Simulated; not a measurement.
# Cd2TeO (ordered alloy on wurtzite lattice): Wannier functions and tight-binding models, part 4 of 4

Aim: build maximally localised Wannier functions for Cd2TeO (ordered alloy on wurtzite lattice) from several sets of trial orbitals, and check spreads and centres. The runs, in order: PBE, anion s p, 6×6×4; PBE, anion s p, 6×6×2; PBE, anion p, 6×6×4; PBE, all s p, disentangled, 6×6×4; PBE, metal d and anion p, 6×6×4; PBE, metal d and anion p, disentangled, 6×6×4; PBE, metal d, 6×6×4; r2SCAN, anion s p, 6×6×4; r2SCAN, metal d and anion p, 6×6×4; r2SCAN, all s p, disentangled, 6×6×4 (level, trial orbitals, Wannier mesh).

Plane waves, PAW; no spin-orbit coupling unless a run is so named. The steps go on from the part before.

## (11) r2SCAN, all s p, disentangled, 6×6×4

File input.yaml:

```yaml
crystal:
  lattice:
    - [4.0362731999, 0.0, 0.0]
    - [-2.0181365999, 3.4955151277, 0.0]
    - [0.0, 0.0, 6.930960447]
  atoms:
    - { symbol: O, position: [0.6666666667, 0.3333333333, 0.0047225656] }
    - { symbol: Te, position: [0.3333333333, 0.6666666667, 0.4819767945] }
    - { symbol: Cd, position: [0.6666666667, 0.3333333333, 0.6938280358] }
    - { symbol: Cd, position: [0.3333333333, 0.6666666667, 0.0694726041] }
kpoints:
  mp_grid: { grid: [6, 6, 4] }
  band_path:
    path:
      - [[0.0, 0.0, 0.0], [0.5, 5.296054615734e-17, -3.138092333648e-18], [0.3333333333333, 0.3333333333333, -2.092061555765e-18], [0.0, 0.0, 0.0], [2.299670567927e-36, 1.804316657513e-35, 0.5], [0.5, 5.322584945324e-17, 0.5], [0.3333333333333, 0.3333333333333, 0.5], [2.299670567927e-36, 1.804316657513e-35, 0.5]]
      - [[0.5, 5.322584945324e-17, 0.5], [0.5, 5.296054615734e-17, -3.138092333648e-18]]
      - [[0.3333333333333, 0.3333333333333, 0.5], [0.3333333333333, 0.3333333333333, -2.092061555765e-18]]
    npoints: 10
hamiltonian:
  xc: r2scan
scf:
  occupations: { method: fermi_dirac, width: 0.02 }
  n_extra_bands: 16
output:
  forces: false
  stress: false
  eigenvalues: true
  wannier:
    kmesh: [6, 6, 4]
    projections:
      - { species: O, l: s, shell: 2 }
      - { species: O, l: p, shell: 2 }
      - { species: Te, l: s, shell: 5 }
      - { species: Te, l: p, shell: 5 }
      - { species: Cd, l: s, shell: 5 }
      - { species: Cd, l: p, shell: 5 }
    minimise: true
    write_hr: true
    conv_tol: 1.0e-08
    max_iter: 3000
    disentanglement: { window: [-16.72, 25.28], frozen_window: [1.28, 10.78] }
```

The run is started by

```console
dft run input.yaml --threads 4 --pin off --max-ram 3686MiB --backend cpu --events-out ev --progress --plain --runs-dir out
```

Output:

```text
Warning: RAYON_NUM_THREADS=4 ignored (pool sized by the plan → 4); use --threads N
Cd: the file doesn't list 5p, so it is added from the neutral free atom; the dataset's partial waves leave at most 1.3e-2 of an orbital's norm unspanned inside its sphere
scf.n_extra_bands = 16 over 31 filled bands (N_el = 62.0): the run solves 47 bands
Engine: dft, x86_64-unknown-linux-gnu
Pseudopotentials: kind: paw
Pseudopotential: O, paw, valence charge 6, recommended cutoff 500 eV (meta_gga), O.paw
Pseudopotential: Te, paw, valence charge 16, recommended cutoff 500 eV (meta_gga), Te.paw
Pseudopotential: Cd, paw, valence charge 20, recommended cutoff 500 eV (meta_gga), Cd.paw
Functional definition: r2SCAN
  parameter k0 = 0.174
  parameter k1 = 0.065
  parameter a1 = 4.9479
  exchange = r2scan_x(k0 = k0, k1 = k1, a1 = a1)
  correlation = r2scan_c
Crystal: 4 atoms, lattice volume = 97.788 Å³
Basis set: ecut = 500 eV, 2515 PW (Γ), exchange–correlation on 120×120×216 points (64 copies of the dense FFT grid, shifted against one another)
Bands: 47, of which v1, the nominal top of the filled ones, is band 31 counted from 1 (30 counted from 0)
Symmetry: 6 space group operations
Space group: P3m1 (ITA 156), of the structure as read, at distance tolerance 4.6e-5 Å
k-points: 24 of 144 (time reversal used)
Non-local potential: O, projectors of the file, l = 0: 2, l = 1: 2, l = 2: 1
Non-local potential: Te, projectors of the file, l = 0: 2, l = 1: 2, l = 2: 2, l = 3: 2
Non-local potential: Cd, projectors of the file, l = 0: 3, l = 1: 2, l = 2: 2, l = 3: 1
PAW form: soft (Blöchl's): semilocal exchange-correlation on the pseudo side does not see the compensation charge
PAW frozen core: O, regenerated for the run's functional (the file was generated under x = pbe(κ = 0.804, μ = 0.2195149727645171), c = pbe(β = 0.06672455060314922))
PAW frozen core: Te, regenerated for the run's functional (the file was generated under x = pbe(κ = 0.804, μ = 0.2195149727645171), c = pbe(β = 0.06672455060314922))
PAW frozen core: Cd, regenerated for the run's functional (the file was generated under x = pbe(κ = 0.804, μ = 0.2195149727645171), c = pbe(β = 0.06672455060314922))
PAW one-centre angular grid: O, 302 points (default); XC on 160 Gauss nodes
PAW one-centre angular grid: Te, 590 points (default); XC on 160 Gauss nodes
PAW one-centre angular grid: Cd, 590 points (default); XC on 160 Gauss nodes
Initial density: superposition of atomic densities (neutral atoms: chi_scale 0, normalization atom), corrected by the library's trained network
Initial wavefunctions: pseudopotential atomic-orbital guess
Functional: x = r2scan, c = r2scan; τ floored in thin density (d = 2e-4 eV/Å³)
SCF iter   1: F=—  HF=-24099.575736 eV  |F-HF|=—  |Δ(HF+E_count)|=         —  Δρ=7.14e-3  dr2=4.70e-2  dr2_τ=5.56e-2  ethr=1.77e-3  ⟨swp⟩=6.2  Hψ=4798  notcnv=0  defer=135
preconditioner: auto → LDOS  [insulator: Δε(μ)=0.329 eV  Ē_g=16.804 eV  σ=0.020 eV  W_gap=0.91  n_scr=22 (ndim 8)  ℏωp=22.5 eV  f_vac=0.132  D(μ)=0.65/eV (n_scr^D=2)  ε∞_Penn≈2.8  β→1.0]
SCF iter   2: F=—  HF=-24099.629488 eV  |F-HF|=—  |Δ(HF+E_count)|=   5.38e-2  Δρ=1.20e-2  dr2=1.42e-1  dr2_τ=1.16e-2  ethr=7.59e-5  ⟨swp⟩=3.0  Hψ=2059  notcnv=0  defer=231
SCF iter   3: F=—  HF=-24099.605619 eV  |F-HF|=—  |Δ(HF+E_count)|=   2.39e-2  Δρ=5.00e-3  dr2=2.50e-2  dr2_τ=2.12e-3  ethr=7.59e-5  ⟨swp⟩=3.0  Hψ=1622  notcnv=0  defer=231
SCF iter   4: F=—  HF=-24099.600795 eV  |F-HF|=—  |Δ(HF+E_count)|=   4.82e-3  Δρ=1.10e-3  dr2=1.05e-3  dr2_τ=2.73e-5  ethr=4.04e-5  ⟨swp⟩=2.0  Hψ=1559  notcnv=0  defer=238
SCF iter   5: F=—  HF=-24099.600560 eV  |F-HF|=—  |Δ(HF+E_count)|=   2.34e-4  Δρ=1.62e-4  dr2=2.47e-5  dr2_τ=1.52e-6  ethr=1.69e-6  ⟨swp⟩=2.0  Hψ=1292  notcnv=0  defer=238
SCF iter   6: F=—  HF=-24099.600570 eV  |F-HF|=—  |Δ(HF+E_count)|=   1.00e-5  Δρ=3.61e-5  dr2=2.48e-6  dr2_τ=6.60e-8  ethr=3.98e-8  ⟨swp⟩=2.0  Hψ=1319  notcnv=0  defer=238
SCF iter   7: F=-24099.600570 eV  HF=-24099.600570 eV  |F-HF|=1.95e-9  |Δ(HF+E_count)|=   4.17e-7  Δρ=1.05e-5  dr2=9.25e-8  dr2_τ=8.71e-9  ethr=1.61e-10  ⟨swp⟩=10.6  Hψ=6391  notcnv=0
SCF 1 converged in 7 iterations: F = -24099.600570 eV  dr2 = 9.25e-8
NSCF: frozen V_eff on 93 k-points
NSCF: frozen V_eff on 26 k-points
WARN: eigensolver did not converge (k=24): 1 band(s) unlocked after 20 sweeps at ethr=3.29e-12 eV (storage-precision floor; scheduled 1.00e-12 eV) (lowest unlocked band 46, counted from 0; max residual 1.53e-5 eV among the unlocked bands, 1.53e-5 eV over every band; other slots of this pass that fall short are told together in one closing line; warning suppressed until the next SCF loop or pass starts)
the Wannier pass solved 26 of the 144 points of its mesh, and has the states at the others by symmetry: states obtained by the crystal's operations at points that were solved too leave a residual of 5.81e-13 eV (read by the count's bands and the next), within 5.56e-6 eV
NSCF: frozen V_eff on 26 k-points
the Wannier pass solved 26 of the 144 points of its mesh, and has the states at the others by symmetry: states obtained by the crystal's operations at points that were solved too leave a residual of 8.35e-13 eV (read by the count's bands and the next), within 5.56e-6 eV
SCF converged after 7 iterations
Free energy (F): -24099.600570 eV
Harris-Foulkes:  -24099.600570 eV  (|F-HF|=1.95e-9)
Internal energy: -24099.599496 eV  (E = F + TS)
E sigma→0 (E₀):  -24099.600033 eV
Entropy (-TS):   -0.001074 eV (-0.269 meV/atom)
Fermi energy:    8.974737 eV
--- Per-component energies (eV) ---
  E_band       = -1294.558818
  E_kinetic    = 1364.814542
  E_local      = -9074.535466  (includes V_loc(G=0)·N_el)
  E_nonlocal   = -192.243219
  E_hartree    = 4409.541288
  E_xc         = -524.213891
  E_vxc        = -707.754230  (∫ρ·V_xc dr)
  E_paw        = -13059.303128  (= ΣΔE_a)
  E_vpaw       = -1552.204207  (= ΣTr[D̂ρ^β])
  E_aug_tail   = 0.000951  (compensation charges beyond the density's cutoff)
  E_vtau       = 48.283694  (kinetic-family band-sum trace: ∫τ·v_τ [+ j·A + Jᵃ·Aᵃ] dr)
  E_ewald      = -7022.783945
  E_core_change = -0.876627  (= ΣΔE_core)
  E_smearing   = -0.001074  (= −TS)
  E_closure    = 0.000000  (closes the sum)
  Σ components = -24099.600570   (vs F -24099.600570, Δ=0.00e0)
--- Band table (eV; the first three rows and the last of 24) ---
  k-point 0: bands = ["-96.3380", "-96.3024", "-56.5847", "-56.4975", "-56.4975", "-56.4677", "-56.4677", "-56.3897", "-28.2442", "-28.2239", "-28.2239", "-28.1579", "-28.1579", "-9.9543", "-3.2014", "-0.1153", "-0.1153", "-0.0593", "0.0165", "0.0165", "0.2443", "0.2443", "0.3892", "0.3892", "0.4189", "3.4532", "6.4715", "6.4715", "7.0155", "7.6303", "9.2799", "9.2799", "12.9995", "15.2413", "15.6354", "15.6354", "16.0657", "17.4880", "17.4880", "18.4486", "18.8099", "18.9986", "18.9986", "20.5427", "20.5427", "20.8091", "23.6853"]
  k-point 1: bands = ["-96.3380", "-96.3024", "-56.5847", "-56.4975", "-56.4975", "-56.4677", "-56.4677", "-56.3897", "-28.2442", "-28.2239", "-28.2239", "-28.1579", "-28.1579", "-9.9535", "-3.1876", "-0.1115", "-0.1115", "-0.0447", "0.0057", "0.0057", "0.2551", "0.2551", "0.2585", "0.3846", "0.3846", "3.8644", "6.1073", "6.4840", "6.4840", "8.6534", "9.2663", "9.2663", "12.5492", "14.0003", "15.6161", "15.6161", "16.9243", "17.1581", "17.1581", "18.4650", "19.4672", "19.4672", "19.7274", "21.0616", "21.0616", "21.1941", "23.3374"]
  k-point 2: bands = ["-96.3379", "-96.3023", "-56.5847", "-56.4975", "-56.4975", "-56.4677", "-56.4677", "-56.3897", "-28.2442", "-28.2239", "-28.2239", "-28.1579", "-28.1579", "-9.9527", "-3.1734", "-0.1068", "-0.1068", "-0.0056", "-0.0056", "0.0149", "0.0692", "0.2665", "0.2665", "0.3791", "0.3791", "4.5060", "5.3165", "6.4967", "6.4967", "9.2525", "9.2525", "9.5668", "11.5983", "13.7030", "15.6014", "15.6014", "16.9189", "16.9189", "16.9910", "18.6098", "19.8540", "19.8540", "20.3319", "22.1966", "22.1966", "22.2100", "22.7300"]
  k-point 23: bands = ["-96.3379", "-96.3023", "-56.5847", "-56.4980", "-56.4980", "-56.4682", "-56.4681", "-56.3896", "-28.2418", "-28.2247", "-28.2246", "-28.1554", "-28.1553", "-9.8626", "-2.4773", "-0.0757", "-0.0744", "0.0548", "0.1706", "0.2187", "0.2573", "0.3103", "0.3566", "0.6732", "0.9380", "4.0618", "4.3774", "5.1009", "6.0899", "6.1568", "7.2485", "11.5222", "12.1115", "12.8414", "12.9404", "15.5622", "16.8759", "17.3193", "18.1045", "18.4856", "18.6276", "19.6271", "22.4420", "23.1353", "23.3486", "24.8914", "26.3420"]
Wannier search: line search 1 of at most 3000: gauge-dependent spread (as the search counts it) 10.3619369 Å², largest recent change 7.3e0 Å² and fall left 5.2e-2 Å² against conv_tol 1.0e-8 Å², 0 stops escaped
```

Run time: 16 s. Hardware: 4 threads of Intel Xeon 6975P-C (Granite Rapids), shared host; peak memory 0.92 GiB.

The eigensolver's warning concerns residuals under 0.0001 eV, too small to move the results.

The windows are typed on the program's own energy scale, on which the last band filled by count tops at 9.28 eV (the bands overlap, so it is not filled everywhere).

The head of wannier.spreads.toml:

```toml
omega_i_ang2 = 26.731650875296282
omega_d_ang2 = 0.042744850943977224
omega_od_ang2 = 2.9598591541352297
omega_total_ang2 = 29.734254880375488
least_projectability = 0.5417655824494392
b_vectors_match_mmn = true
n_iter = 40
converged = true
rejected_fitted_steps = 0
dis_converged = true
dis_n_iter = 380
dis_n_moved = 0
dis_level_miss = 0.0028799852165717088
```

The functions (centres in Å, on-site energies from the highest level of the last filled band):

| n | x | y | z | spread (Å²) | on-site (eV) | nearest atoms | distance (Å) |
| --- | --- | --- | --- | --- | --- | --- | --- |
| 1 | 1.762 | 1.313 | 0.091 | 0.795 | -6.527 | O1 | 0.30 |
| 2 | 2.018 | 1.165 | -0.298 | 0.769 | -5.984 | O1 | 0.33 |
| 3 | 2.274 | 1.313 | 0.091 | 0.795 | -6.527 | O1 | 0.30 |
| 4 | 2.018 | 0.869 | 0.091 | 0.795 | -6.527 | O1 | 0.30 |
| 5 | -0.505 | 2.622 | 3.187 | 1.995 | -2.447 | Te2 | 0.60 |
| 6 | 0.000 | 2.330 | 3.935 | 1.885 | -2.499 | Te2 | 0.59 |
| 7 | 0.505 | 2.622 | 3.187 | 1.995 | -2.447 | Te2 | 0.60 |
| 8 | 0.000 | 1.747 | 3.187 | 1.995 | -2.447 | Te2 | 0.60 |
| 9 | 1.200 | 0.693 | 4.991 | 2.387 | 3.509 | Cd3 | 0.96 |
| 10 | 0.000 | 2.330 | -0.364 | 2.312 | 3.752 | Cd4 | 0.85 |
| 11 | 2.018 | 1.165 | 3.696 | 2.575 | 3.775 | Cd3 | 1.11 |
| 12 | 2.836 | 0.693 | 4.991 | 2.387 | 3.509 | Cd3 | 0.96 |
| 13 | 2.018 | 2.109 | 4.991 | 2.387 | 3.509 | Cd3 | 0.96 |
| 14 | -0.771 | 2.775 | 0.870 | 2.221 | 4.332 | Cd4 | 0.97 |
| 15 | 0.771 | 2.775 | 0.870 | 2.221 | 4.332 | Cd4 | 0.97 |
| 16 | 0.000 | 1.441 | 0.870 | 2.221 | 4.332 | Cd4 | 0.97 |

## (12) All runs side by side

| run | functions | total spread (Å²) | invariant part (Å²) | mean spread (Å²) | time |
| --- | --- | --- | --- | --- | --- |
| PBE, anion s p, 6×6×4 | 8 | 16.626 | 15.783 | 2.078 | 5.9 s |
| PBE, anion s p, 6×6×2 | 8 | 15.845 | 14.923 | 1.981 | 4.9 s |
| PBE, anion p, 6×6×4 | 6 | 16.011 | 15.642 | 2.669 | 5.8 s |
| PBE, all s p, disentangled, 6×6×4 | 16 | 28.810 | 25.759 | 1.801 | 11 s |
| PBE, metal d and anion p, 6×6×4 | 16 | 19.993 | 19.122 | 1.250 | 7.6 s |
| PBE, metal d and anion p, disentangled, 6×6×4 | 16 | 26.221 | 23.779 | 1.639 | 8.3 s |
| PBE, metal d, 6×6×4 | 10 | 9.463 | 9.336 | 0.946 | 4.5 s |
| r2SCAN, anion s p, 6×6×4 | 8 | 16.316 | 15.449 | 2.039 | 10 s |
| r2SCAN, metal d and anion p, 6×6×4 | 16 | 19.672 | 18.820 | 1.230 | 12 s |
| r2SCAN, all s p, disentangled, 6×6×4 | 16 | 29.734 | 26.732 | 1.858 | 16 s |

## (13) Outcome

What follows sums up all 4 parts.

| quantity | value |
| --- | --- |
| total spread, PBE, anion s p, 6×6×4 | 16.63 Å² over 8 functions |
| total spread, PBE, anion s p, 6×6×2 | 15.85 Å² over 8 functions |
| total spread, PBE, anion p, 6×6×4 | 16.01 Å² over 6 functions |
| total spread, PBE, all s p, disentangled, 6×6×4 | 28.81 Å² over 16 functions |
| total spread, PBE, metal d and anion p, 6×6×4 | 19.99 Å² over 16 functions |
| total spread, PBE, metal d and anion p, disentangled, 6×6×4 | 26.22 Å² over 16 functions |
| total spread, PBE, metal d, 6×6×4 | 9.46 Å² over 10 functions |
| total spread, r2SCAN, anion s p, 6×6×4 | 16.32 Å² over 8 functions |
| total spread, r2SCAN, metal d and anion p, 6×6×4 | 19.67 Å² over 16 functions |
| total spread, r2SCAN, all s p, disentangled, 6×6×4 | 29.73 Å² over 16 functions |
| centres of the first set | 0.39 to 0.74 Å from the nearest atom |

In words: With PBE, anion s p, 6×6×4 the 8 functions move off the atoms, with a mean spread of 2.08 Å²; 95 % of the total is gauge invariant. On one set and mesh the functional gives 16.63 (PBE), 16.32 (r2SCAN) Å².
